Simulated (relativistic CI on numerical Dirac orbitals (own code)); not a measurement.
# Ions with 50 electrons, Sg⁵⁶⁺ to Mt⁵⁹⁺: levels along an isoelectronic sequence

Aim: follow the lowest levels of 50-electron ions as the nuclear charge grows, with one list of configurations.

Program: relativistic CI on numerical Dirac orbitals (own code) version 4. Level of theory: Dirac-Coulomb-Breit CI, KLI orbitals optimised for each configuration, model QED (radiative potential, 1s self-energy scaled to tabulated hydrogen-like ionisation energies). These are calculated values, not measurements, unless marked.

**1. Starting point**

- electrons: 50
- ions: Sg⁵⁶⁺, Bh⁵⁷⁺, Hs⁵⁸⁺, Mt⁵⁹⁺
- configurations: [Kr] 4d10 4f2 5s2; [Kr] 4d10 4f4; [Kr] 4d10 4f3 5s; [Kr] 4d10 4f 5s2 5p; [Kr] 4d10 4f2 5s 5p; [Kr] 4d10 5s2 5p2; [Kr] 4d10 5s 5p3; [Kr] 4d10 4f2 5p2; [Kr] 4d10 4f 5p3

**2. Sg⁵⁶⁺ (Z = 106)**

Settings, as recorded:

```ini
atom Sg  Z=106  charge=56  electrons=50
nucleus A=269  rms_radius_fm=5.9666
hamiltonian dirac-coulomb  breit=on  qed=on  c_scale=1
orbitals kli  potential=per-configuration
slater_scale 1
correlation none
mixing on
configurations
  [Kr] 4d10 4f2 5s2
  [Kr] 4d10 4f4
  [Kr] 4d10 4f3 5s
  [Kr] 4d10 4f 5s2 5p
  [Kr] 4d10 4f2 5s 5p
  [Kr] 4d10 5s2 5p2
  [Kr] 4d10 5s 5p3
  [Kr] 4d10 4f2 5p2
  [Kr] 4d10 4f 5p3
end
```

Launch:

```sh
python run_levels.py task.json out
```

One command runs all members of the session, one after another, from task.json.

From the run's result record (rounded, not every field):

```text
{
  "status": "converged",
  "levels [i, E_cm, J2, conf, term, w_term, jj, w_jj, g, tau_s]": [
    [0, 0, 8, "4f4", "3H", 0.399, "4f5/2^4", 0.9638, 0.7824, "-"],
    [1, 59501.584, 4, "4f4", "3F", 0.3861, "4f5/2^4", 0.9874, 0.8523, 14],
    [2, 187515.37, 0, "4f4", "3P", 0.5977, "4f5/2^4", 0.9774, "-", 0.06814],
    [3, 221448.7, 10, "4f4", "5I", 0.6644, "4f5/2^3 4f7/2", 0.9723, 0.9432, 2.651e-06],
    [4, 255107.22, 8, "4f4", "5I", 0.3609, "4f5/2^3 4f7/2", 0.9527, 0.9429, 3.349e-06],
    [5, 270116.05, 2, "4f4", "5F", 0.5767, "4f5/2^3 4f7/2", 0.9894, 0.2698, 5.599e-06],
    [6, 273148.65, 12, "4f4", "3K", 0.434, "4f5/2^3 4f7/2", 0.9415, 0.9607, 0.0003912],
    [7, 280704.15, 14, "4f4", "3L", 0.3808, "4f5/2^3 4f7/2", 0.9693, 0.9762, 0.1754],
    [8, 285181.97, 16, "4f4", "3M", 0.3449, "4f5/2^3 4f7/2", 0.9831, 0.9884, 1.504],
    [9, 285698.9, 6, "4f4", "3G", 0.4634, "4f5/2^3 4f7/2", 0.9903, 0.9427, 8.1e-06],
    [10, 290745.5, 4, "4f4", "5G", 0.3897, "4f5/2^3 4f7/2", 0.9884, 0.7712, 6.246e-06],
    [11, 298978.07, 6, "4f4", "5G", 0.3686, "4f5/2^3 4f7/2", 0.9911, 1.065, 2.593e-06],
    [12, 313114.44, 4, "4f4", "3P", 0.3064, "4f5/2^3 4f7/2", 0.9671, 1.289, 1.531e-05],
    [13, 334158.78, 10, "4f4", "3I", 0.2452, "4f5/2^3 4f7/2", 0.9653, 1.04, 3.143e-05],
    [14, 369731.5, 8, "4f4", "3F", 0.287, "4f5/2^3 4f7/2", 0.9611, 1.101, 4.693e-05],
    [15, 398501.52, 2, "4f4", "5D", 0.5817, "4f5/2^3 4f7/2", 0.9829, 1.491, 3.93e-06],
    [16, 423692.86, 8, "4f4", "3G", 0.2053, "4f5/2^3 4f7/2", 0.8794, 1.072, 2.562e-05],
    [17, 425521.46, 12, "4f4", "3H", 0.3006, "4f5/2^3 4f7/2", 0.9467, 1.04, 0.0001609],
    [18, 455998.31, 10, "4f4", "3G", 0.2573, "4f5/2^3 4f7/2", 0.8415, 1.095, 3.466e-05],
    [19, 458732.54, 6, "4f4", "3F", 0.2644, "4f5/2^3 4f7/2", 0.8859, 1.128, 5.488e-05],
    "... 20 more rows left out ..."
  ],
  "lines, the strongest and those to the lowest levels [upper, lower, type, S_au, A_per_s, branching]": [
    [3, 0, "M1", 14.17, 3.772e+05, 1],
    [4, 0, "M1", 5.99, 2.981e+05, 0.9984],
    [5, 1, "M1", 2.126, 1.786e+05, 1],
    [9, 0, "M1", 1.214, 1.091e+05, 0.8839],
    [10, 1, "M1", 2.398, 1.599e+05, 0.9989],
    [11, 1, "M1", 6.895, 3.649e+05, 0.9462],
    [12, 1, "M1", 0.7381, 6.495e+04, 0.9946],
    [13, 0, "M1", 0.288, 2.635e+04, 0.8283],
    [14, 0, "M1", 0.1115, 1.689e+04, 0.7927],
    [15, 2, "M1", 2.77, 2.339e+05, 0.9192]
  ],
  "n_levels_all": 578,
  "total_energy [Ha]": -38371.458008,
  "configurations [conf, odd, states, E_av_cm, breit_Ha, qed_Ha, corr_Ha]": [
    ["4f2 5s2", 0, 91, 1.06405e+07, 62.77, 46.21, "-"],
    ["4f4", 0, 1001, 693594, 62.61, 46.02, "-"],
    ["4f3 5s", 1, 728, 5.59109e+06, 62.69, 46.12, "-"],
    ["4f 5s2 5p", 0, 84, 1.7888e+07, 62.85, 46.24, "-"],
    ["4f2 5s 5p", 1, 1092, 1.27225e+07, 62.77, 46.14, "-"],
    ["5s2 5p2", 0, 15, 2.52947e+07, 62.94, 46.27, "-"],
    ["5s 5p3", 1, 40, 2.74597e+07, 62.95, 46.2, "-"],
    ["4f2 5p2", 0, 1365, 1.48837e+07, 62.78, 46.08, "-"],
    ["4f 5p3", 0, 280, 2.22143e+07, 62.86, 46.1, "-"]
  ]
}
```

It took 0.89 s on 1 thread of AMD EPYC 7R43 (Zen 3), shared host.

**3. Bh⁵⁷⁺ (Z = 107)**

Settings: those of step 2 with these lines changed.

```diff
@@ -1,3 +1,3 @@
-atom Sg  Z=106  charge=56  electrons=50
-nucleus A=269  rms_radius_fm=5.9666
+atom Bh  Z=107  charge=57  electrons=50
+nucleus A=270  rms_radius_fm=5.9733
 hamiltonian dirac-coulomb  breit=on  qed=on  c_scale=1
```

Main fields:

```text
{
  "status": "converged",
  "levels [i, E_cm, J2, conf, term, w_term, jj, w_jj, g, tau_s]": [
    [0, 0, 8, "4f4", "3H", 0.4007, "4f5/2^4", 0.9665, 0.7847, "-"],
    [1, 60207.659, 4, "4f4", "3F", 0.3877, "4f5/2^4", 0.9882, 0.8516, 13.89],
    [2, 190475.17, 0, "4f4", "3P", 0.5993, "4f5/2^4", 0.9789, "-", 0.06602],
    [3, 234972.09, 10, "4f4", "5I", 0.6593, "4f5/2^3 4f7/2", 0.9741, 0.9439, 2.239e-06],
    [4, 268819.95, 8, "4f4", "5I", 0.3631, "4f5/2^3 4f7/2", 0.956, 0.942, 2.847e-06],
    [5, 284263.6, 2, "4f4", "5F", 0.5737, "4f5/2^3 4f7/2", 0.9901, 0.272, 4.696e-06],
    [6, 287595.48, 12, "4f4", "3K", 0.4351, "4f5/2^3 4f7/2", 0.9458, 0.96, 0.0003811],
    [7, 294911.2, 14, "4f4", "3L", 0.3825, "4f5/2^3 4f7/2", 0.9715, 0.9753, 0.1972],
    [8, 299239.9, 16, "4f4", "3M", 0.3473, "4f5/2^3 4f7/2", 0.9844, 0.9874, 1.695],
    [9, 299997.66, 6, "4f4", "3G", 0.4651, "4f5/2^3 4f7/2", 0.991, 0.9409, 6.891e-06],
    [10, 305132.7, 4, "4f4", "5G", 0.3877, "4f5/2^3 4f7/2", 0.9892, 0.7726, 5.271e-06],
    [11, 313551.03, 6, "4f4", "5G", 0.3659, "4f5/2^3 4f7/2", 0.9917, 1.066, 2.196e-06],
    [12, 328096.15, 4, "4f4", "3P", 0.3063, "4f5/2^3 4f7/2", 0.9694, 1.285, 1.304e-05],
    [13, 349336.93, 10, "4f4", "3I", 0.2459, "4f5/2^3 4f7/2", 0.9681, 1.038, 2.775e-05],
    "... 26 more rows left out ..."
  ],
  "n_levels_all": 578,
  "total_energy [Ha]": -39306.798464,
  "configurations [conf, odd, states, E_av_cm, breit_Ha, qed_Ha, corr_Ha]": [
    ["4f2 5s2", 0, 91, 1.09364e+07, 65.07, 47.93, "-"],
    ["4f4", 0, 1001, 727076, 64.91, 47.74, "-"],
    ["4f3 5s", 1, 728, 5.75503e+06, 64.99, 47.83, "-"],
    ["4f 5s2 5p", 0, 84, 1.84131e+07, 65.16, 47.96, "-"],
    ["4f2 5s 5p", 1, 1092, 1.31144e+07, 65.08, 47.86, "-"],
    ["5s2 5p2", 0, 15, 2.6051e+07, 65.25, 47.99, "-"],
    ["5s 5p3", 1, 40, 2.83136e+07, 65.26, 47.92, "-"],
    ["4f2 5p2", 0, 1365, 1.53727e+07, 65.08, 47.79, "-"],
    ["4f 5p3", 0, 280, 2.2934e+07, 65.17, 47.82, "-"]
  ]
}
```

Run time: 0.88 s. Hardware: 1 thread of AMD EPYC 7R43 (Zen 3), shared host.

**4. Hs⁵⁸⁺ (Z = 108)**

Settings: those of step 3 with these lines changed.

```diff
@@ -1,3 +1,3 @@
-atom Bh  Z=107  charge=57  electrons=50
-nucleus A=270  rms_radius_fm=5.9733
+atom Hs  Z=108  charge=58  electrons=50
+nucleus A=269  rms_radius_fm=5.9666
 hamiltonian dirac-coulomb  breit=on  qed=on  c_scale=1
```

Main fields:

```text
{
  "status": "converged",
  "levels [i, E_cm, J2, conf, term, w_term, jj, w_jj, g, tau_s]": [
    [0, 0, 8, "4f4", "3H", 0.4023, "4f5/2^4", 0.9689, 0.7868, "-"],
    [1, 60923.197, 4, "4f4", "3F", 0.3892, "4f5/2^4", 0.989, 0.8509, 13.77],
    [2, 193442.66, 0, "4f4", "3P", 0.6007, "4f5/2^4", 0.9804, "-", 0.06403],
    [3, 249056.58, 10, "4f4", "5I", 0.6543, "4f5/2^3 4f7/2", 0.9758, 0.9445, 1.896e-06],
    [4, 283104.15, 8, "4f4", "5I", 0.365, "4f5/2^3 4f7/2", 0.9591, 0.9411, 2.425e-06],
    [5, 298979.28, 2, "4f4", "5F", 0.5708, "4f5/2^3 4f7/2", 0.9907, 0.2742, 3.952e-06],
    [6, 302588.08, 12, "4f4", "3K", 0.4359, "4f5/2^3 4f7/2", 0.9497, 0.9593, 0.0003714],
    [7, 309667.59, 14, "4f4", "3L", 0.384, "4f5/2^3 4f7/2", 0.9736, 0.9745, 0.2218],
    [8, 313847.44, 16, "4f4", "3M", 0.3495, "4f5/2^3 4f7/2", 0.9855, 0.9864, 1.914],
    [9, 314860.38, 6, "4f4", "3G", 0.4667, "4f5/2^3 4f7/2", 0.9916, 0.9392, 5.877e-06],
    [10, 320086.05, 4, "4f4", "5G", 0.3858, "4f5/2^3 4f7/2", 0.9899, 0.7739, 4.462e-06],
    [11, 328690.61, 6, "4f4", "5G", 0.3632, "4f5/2^3 4f7/2", 0.9922, 1.066, 1.865e-06],
    [12, 343639.14, 4, "4f4", "3P", 0.3062, "4f5/2^3 4f7/2", 0.9714, 1.281, 1.112e-05],
    [13, 365066.81, 10, "4f4", "3I", 0.2465, "4f5/2^3 4f7/2", 0.9707, 1.037, 2.45e-05],
    "... 26 more rows left out ..."
  ],
  "n_levels_all": 578,
  "total_energy [Ha]": -40260.303754,
  "configurations [conf, odd, states, E_av_cm, breit_Ha, qed_Ha, corr_Ha]": [
    ["4f2 5s2", 0, 91, 1.12277e+07, 67.45, 49.7, "-"],
    ["4f4", 0, 1001, 761836, 67.29, 49.49, "-"],
    ["4f3 5s", 1, 728, 5.91735e+06, 67.37, 49.59, "-"],
    ["4f 5s2 5p", 0, 84, 1.89351e+07, 67.55, 49.73, "-"],
    ["4f2 5s 5p", 1, 1092, 1.35062e+07, 67.46, 49.62, "-"],
    ["5s2 5p2", 0, 15, 2.68056e+07, 67.64, 49.76, "-"],
    ["5s 5p3", 1, 40, 2.91702e+07, 67.65, 49.69, "-"],
    ["4f2 5p2", 0, 1365, 1.5866e+07, 67.46, 49.55, "-"],
    ["4f 5p3", 0, 280, 2.36596e+07, 67.55, 49.58, "-"]
  ]
}
```

Wall time 0.89 s (1 thread of AMD EPYC 7R43 (Zen 3), shared host).

**5. Mt⁵⁹⁺ (Z = 109)**

Settings: those of step 4 with these lines changed.

```diff
@@ -1,3 +1,3 @@
-atom Hs  Z=108  charge=58  electrons=50
-nucleus A=269  rms_radius_fm=5.9666
+atom Mt  Z=109  charge=59  electrons=50
+nucleus A=277  rms_radius_fm=6.0196
 hamiltonian dirac-coulomb  breit=on  qed=on  c_scale=1
```

Main fields:

```text
{
  "status": "converged",
  "levels [i, E_cm, J2, conf, term, w_term, jj, w_jj, g, tau_s]": [
    [0, 0, 8, "4f4", "3H", 0.4038, "4f5/2^4", 0.9711, 0.7888, "-"],
    [1, 61648.058, 4, "4f4", "3F", 0.3906, "4f5/2^4", 0.9897, 0.8502, 13.64],
    [2, 196418.38, 0, "4f4", "3P", 0.6021, "4f5/2^4", 0.9817, "-", 0.06214],
    [3, 263717.69, 10, "4f4", "5I", 0.6496, "4f5/2^3 4f7/2", 0.9773, 0.9451, 1.61e-06],
    [4, 297974.92, 8, "4f4", "5I", 0.3668, "4f5/2^3 4f7/2", 0.9619, 0.9402, 2.071e-06],
    [5, 314278.74, 2, "4f4", "5F", 0.5681, "4f5/2^3 4f7/2", 0.9913, 0.2762, 3.337e-06],
    [6, 318142.63, 12, "4f4", "3K", 0.4365, "4f5/2^3 4f7/2", 0.9533, 0.9587, 0.0003619],
    [7, 324989.21, 14, "4f4", "3L", 0.3853, "4f5/2^3 4f7/2", 0.9755, 0.9737, 0.2498],
    [8, 329020.28, 16, "4f4", "3M", 0.3515, "4f5/2^3 4f7/2", 0.9865, 0.9854, 2.168],
    [9, 330302.76, 6, "4f4", "3G", 0.4682, "4f5/2^3 4f7/2", 0.9921, 0.9377, 5.023e-06],
    [10, 335621.2, 4, "4f4", "5G", 0.384, "4f5/2^3 4f7/2", 0.9906, 0.7751, 3.787e-06],
    [11, 344412.53, 6, "4f4", "5G", 0.3607, "4f5/2^3 4f7/2", 0.9927, 1.067, 1.588e-06],
    [12, 359759.34, 4, "4f4", "3P", 0.3061, "4f5/2^3 4f7/2", 0.9733, 1.278, 9.51e-06],
    [13, 381364.78, 10, "4f4", "3I", 0.2469, "4f5/2^3 4f7/2", 0.973, 1.036, 2.163e-05],
    "... 26 more rows left out ..."
  ],
  "n_levels_all": 578,
  "total_energy [Ha]": -41230.935941,
  "configurations [conf, odd, states, E_av_cm, breit_Ha, qed_Ha, corr_Ha]": [
    ["4f2 5s2", 0, 91, 1.15155e+07, 69.91, 51.48, "-"],
    ["4f4", 0, 1001, 797910, 69.73, 51.26, "-"],
    ["4f3 5s", 1, 728, 6.07856e+06, 69.82, 51.37, "-"],
    ["4f 5s2 5p", 0, 84, 1.94549e+07, 70, 51.51, "-"],
    ["4f2 5s 5p", 1, 1092, 1.38983e+07, 69.91, 51.4, "-"],
    ["5s2 5p2", 0, 15, 2.75594e+07, 70.11, 51.54, "-"],
    ["5s 5p3", 1, 40, 3.00299e+07, 70.11, 51.47, "-"],
    ["4f2 5p2", 0, 1365, 1.63636e+07, 69.92, 51.33, "-"],
    ["4f 5p3", 0, 280, 2.43908e+07, 70.01, 51.36, "-"]
  ]
}
```

Wall time 0.89 s (1 thread of AMD EPYC 7R43 (Zen 3), shared host).

**6. The sequence in one table**

| ion | lowest level | LS (%) | jj (%) | excitation 1 (cm⁻¹) | excitation 2 (cm⁻¹) | excitation 3 (cm⁻¹) |
| --- | --- | --- | --- | --- | --- | --- |
| Sg⁵⁶⁺ | 4f4 [4f5/2^4] J=4 | 40 | 96 | 59502 | 187515 | 221449 |
| Bh⁵⁷⁺ | 4f4 [4f5/2^4] J=4 | 40 | 97 | 60208 | 190475 | 234972 |
| Hs⁵⁸⁺ | 4f4 [4f5/2^4] J=4 | 40 | 97 | 60923 | 193443 | 249057 |
| Mt⁵⁹⁺ | 4f4 [4f5/2^4] J=4 | 40 | 97 | 61648 | 196418 | 263718 |

Levels followed by label (cm⁻¹):

| Z | 4f4 [4f5/2^4] J=0 | 4f4 [4f5/2^3 4f7/2] J=5 | 4f4 [4f5/2^3 4f7/2] J=1 |
| --- | --- | --- | --- |
| 106 | 187515 | 221449 | 270116 |
| 107 | 190475 | 234972 | 284264 |
| 108 | 193443 | 249057 | 298979 |
| 109 | 196418 | 263718 | 314279 |

**7. Summary of results**

```
                        quantity              value
         lowest level, first ion  4f4 [4f5/2^4] J=4
          lowest level, last ion  4f4 [4f5/2^4] J=4
     changes of the lowest level               none
mean jj purity of the low levels         97 to 98 %
```

**Reading.** The lowest level stays 4f4 [4f5/2^4] J=4 throughout. Only the listed configurations are in the model, so lower levels can be missing.
